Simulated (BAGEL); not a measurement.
# C3H4FSi− (SMILES CC#C[SiH-]F) at HF/6-31G(d) (density fitting with qzvpp-jkfit, spherical functions)

What is the vertical ionisation energy of C3H4FSi− at HF/6-31G* (density fitting with qzvpp-jkfit, spherical functions)? 

The results are computed with BAGEL 1.2.2.

**1. The system as given**

The species is C3H4FSi− (9 atoms), meant as a singlet with charge -1. SMILES: `CC#C[SiH-]F`. The coordinates come from a GFN2-xTB relaxation.

Bond lengths: C1–C2 1.462 Å, C2–C3 1.211 Å, C3–Si4 1.869 Å, Si4–F5 1.726 Å, C1–H6 1.098 Å, C1–H7 1.098 Å, C1–H8 1.096 Å, Si4–H9 1.520 Å. Some angles: C1–C2–C3 176.4°, C2–C3–Si4 160.3°, C3–Si4–F5 99.8°, C2–C1–H6 111.0°, C2–C1–H7 111.3°, C2–C1–H8 110.6°, C3–Si4–H9 99.9°, F5–Si4–H9 94.8°, H6–C1–H7 107.9°, H6–C1–H8 108.0°.

**2. A single-point energy at HF/6-31G(d) (density fitting with qzvpp-jkfit, spherical functions)**

job.json reads:

```json
{ "bagel": [

{
  "title": "molecule",
  "basis": "6-31gs.json",
  "df_basis": "qzvpp-jkfit",
  "angstrom": true,
  "geometry": [
    { "atom": "C", "xyz": [   -0.118790,   -1.793070,   -0.737020 ] },
    { "atom": "C", "xyz": [    0.018340,   -0.462950,   -0.145980 ] },
    { "atom": "C", "xyz": [    0.057100,    0.642300,    0.348370 ] },
    { "atom": "Si", "xyz": [    0.743420,    2.230780,    1.055980 ] },
    { "atom": "F", "xyz": [    0.010500,    3.369850,   -0.014390 ] },
    { "atom": "H", "xyz": [    0.799310,   -2.380140,   -0.602420 ] },
    { "atom": "H", "xyz": [   -0.945820,   -2.350240,   -0.277860 ] },
    { "atom": "H", "xyz": [   -0.317430,   -1.718180,   -1.812260 ] },
    { "atom": "H", "xyz": [   -0.246640,    2.461640,    2.185590 ] }
  ]
},
{ "title": "hf", "charge": -1 },
{ "title": "print", "file": "orbitals.molden", "orbitals": true }

]}
```

The basis set 6-31G* is read from a file made from the Basis Set Exchange's data (not shown).

Run with:

```
BAGEL_NUM_THREADS=1 BAGEL job.json > job.out
```

Output:

```text
* using 1 threads per process

  ===============================================================
  ===============================================================

  *** Geometry ***

  { "atom" : "C", "xyz" : [     -0.224481,     -3.388411,     -1.392766 ] },
  { "atom" : "C", "xyz" : [      0.034658,     -0.874849,     -0.275862 ] },
  { "atom" : "C", "xyz" : [      0.107903,      1.213771,      0.658324 ] },
  { "atom" : "Si", "xyz" : [      1.404860,      4.215563,      1.995513 ] },
  { "atom" : "F", "xyz" : [      0.019842,      6.368094,     -0.027193 ] },
  { "atom" : "H", "xyz" : [      1.510477,     -4.497813,     -1.138409 ] },
  { "atom" : "H", "xyz" : [     -1.787341,     -4.441310,     -0.525079 ] },
  { "atom" : "H", "xyz" : [     -0.599856,     -3.246890,     -3.424675 ] },
  { "atom" : "H", "xyz" : [     -0.466082,      4.651825,      4.130167 ] },

  Number of auxiliary basis functions:      502

  Since a DF basis is specified, we compute 2- and 3-index integrals:
    o Being stored without compression. Storage requirement is 0.027 GB

  Number of basis functions:       82
  Number of electrons      :       45

    * METHOD: MOLECULE                             0.18

  *** RHF ***

  === Nuclear Repulsion ===
   179.9588107164

      * DIIS with orbital gradients will be used.

  === RHF iteration (6-31gs.json) ===
      0       -504.02657654          0.01888001           0.05
      1       -504.20104952          0.01052620           0.05
      2       -504.25874721          0.00184118           0.05
      3       -504.26156717          0.00055958           0.05
      4       -504.26182861          0.00012836           0.05
      5       -504.26185896          0.00006372           0.05
      6       -504.26186276          0.00003897           0.05
      7       -504.26186472          0.00001384           0.05
      8       -504.26186516          0.00000693           0.05
      9       -504.26186527          0.00000278           0.05
     10       -504.26186529          0.00000103           0.05
     11       -504.26186529          0.00000048           0.05
     12       -504.26186529          0.00000020           0.05
     13       -504.26186529          0.00000010           0.05
     14       -504.26186529          0.00000004           0.05
     15       -504.26186529          0.00000002           0.05
     16       -504.26186529          0.00000001           0.05
    * SCF iteration converged.

    * Permanent dipole moment:
           (    0.603305,     2.294327,     0.939534) a.u.

    * METHOD: HF                                   0.98

    * METHOD: PRINT                                0.01

  ===============================================================
```

It took 1.5 s on 1 thread of Intel Xeon 6975P-C (Granite Rapids), shared host; peak memory 0.12 GiB.

**3. Doublet neutral C3H4FSi, same level**

input.json reads:

```json
{ "bagel": [

{
  "title": "molecule",
  "basis": "6-31gs.json",
  "df_basis": "qzvpp-jkfit",
  "angstrom": true,
  "geometry": [
    { "atom": "C", "xyz": [      -0.118790,      -1.793070,      -0.737020 ] },
    { "atom": "C", "xyz": [       0.018340,      -0.462950,      -0.145980 ] },
    { "atom": "C", "xyz": [       0.057100,       0.642300,       0.348370 ] },
    { "atom": "Si", "xyz": [       0.743420,       2.230780,       1.055980 ] },
    { "atom": "F", "xyz": [       0.010500,       3.369850,      -0.014390 ] },
    { "atom": "H", "xyz": [       0.799310,      -2.380140,      -0.602420 ] },
    { "atom": "H", "xyz": [      -0.945820,      -2.350240,      -0.277860 ] },
    { "atom": "H", "xyz": [      -0.317430,      -1.718180,      -1.812260 ] },
    { "atom": "H", "xyz": [      -0.246640,       2.461640,       2.185590 ] }
  ]
},

{
  "title": "uhf",
  "nopen": 1
},

{
  "title": "print",
  "file": "orbitals.molden",
  "orbitals": true
}

]}
```

The basis set 6-31G* is read from a file made from the Basis Set Exchange's data (not shown).

Run with:

```
BAGEL_NUM_THREADS=1 BAGEL input.json > input.out
```

Output:

```text
* using 1 threads per process

  ===============================================================
  ===============================================================

  *** Geometry ***

  { "atom" : "C", "xyz" : [     -0.224481,     -3.388411,     -1.392766 ] },
  { "atom" : "C", "xyz" : [      0.034658,     -0.874849,     -0.275862 ] },
  { "atom" : "C", "xyz" : [      0.107903,      1.213771,      0.658324 ] },
  { "atom" : "Si", "xyz" : [      1.404860,      4.215563,      1.995513 ] },
  { "atom" : "F", "xyz" : [      0.019842,      6.368094,     -0.027193 ] },
  { "atom" : "H", "xyz" : [      1.510477,     -4.497813,     -1.138409 ] },
  { "atom" : "H", "xyz" : [     -1.787341,     -4.441310,     -0.525079 ] },
  { "atom" : "H", "xyz" : [     -0.599856,     -3.246890,     -3.424675 ] },
  { "atom" : "H", "xyz" : [     -0.466082,      4.651825,      4.130167 ] },

  Number of auxiliary basis functions:      502

  Since a DF basis is specified, we compute 2- and 3-index integrals:
    o Being stored without compression. Storage requirement is 0.027 GB

  Number of basis functions:       82
  Number of electrons      :       45

    * METHOD: MOLECULE                             0.19

  *** Open-shell HF ***

  === Nuclear Repulsion ===
   179.9588107164

      * DIIS with orbital gradients will be used.

  === UHF iteration (6-31gs.json) ===
      0       -503.99309724          0.03759969           0.10
      1       -504.15842965          0.02283818           0.09
      2       -504.20537951          0.01392077           0.09
      3       -504.23112702          0.00136693           0.09
      4       -504.23202667          0.00075508           0.09
      5       -504.23227085          0.00024530           0.12
      6       -504.23234719          0.00012991           0.11
      7       -504.23239772          0.00005855           0.10
      8       -504.23245382          0.00003448           0.10
      9       -504.23249013          0.00003024           0.09
     10       -504.23253555          0.00002604           0.10
     11       -504.23260478          0.00002019           0.10
     12       -504.23265689          0.00001764           0.10
     13       -504.23270665          0.00001320           0.10
     14       -504.23274994          0.00001064           0.10
     15       -504.23278111          0.00000662           0.10
     16       -504.23279099          0.00000359           0.11
     17       -504.23279291          0.00000264           0.11
     18       -504.23279525          0.00000196           0.10
     19       -504.23279741          0.00000143           0.10
     20       -504.23279828          0.00000088           0.10
     21       -504.23279848          0.00000052           0.09
     22       -504.23279854          0.00000021           0.09
     23       -504.23279854          0.00000012           0.09
     24       -504.23279854          0.00000007           0.10
     25       -504.23279854          0.00000005           0.10
     26       -504.23279854          0.00000004           0.10
     27       -504.23279854          0.00000003           0.10
     28       -504.23279854          0.00000003           0.10
     29       -504.23279854          0.00000002           0.10
     30       -504.23279854          0.00000002           0.10
     31       -504.23279854          0.00000001           0.10
     32       -504.23279854          0.00000001           0.10
    * SCF iteration converged.

    * S^2 (UHF) is 0.8237

    * Permanent dipole moment:
           (   -0.809064,     1.156292,    -0.288055) a.u.

    * METHOD: UHF                                  3.40

    * METHOD: PRINT                                0.01

  ===============================================================
```

It took 3.9 s on 1 thread of Intel Xeon 6975P-C (Granite Rapids), shared host; peak memory 0.12 GiB.

**4. Summary of results**

Level: HF/6-31G* (density fitting with qzvpp-jkfit, spherical functions).

| quantity | value |
| --- | --- |
| singlet C3H4FSi−: total energy | -504.26187 Eh |
| singlet C3H4FSi−: HOMO energy | -1.81 eV |
| singlet C3H4FSi−: LUMO energy | 8.65 eV |
| singlet C3H4FSi−: HOMO–LUMO gap (to an unbound level, set by the basis) | 10.46 eV |
| doublet neutral C3H4FSi: total energy | -504.23280 Eh |
| doublet neutral C3H4FSi: dipole moment | 3.66 D |
| doublet neutral C3H4FSi: ⟨S²⟩ | 0.824 |
| vertical detachment energy (to the doublet neutral) | 0.791 eV |

Removing an electron at fixed nuclei costs 0.79 eV (76.3 kJ/mol). −ε(HOMO) before ionisation, 1.81 eV, is 1.02 eV above this ionisation energy.
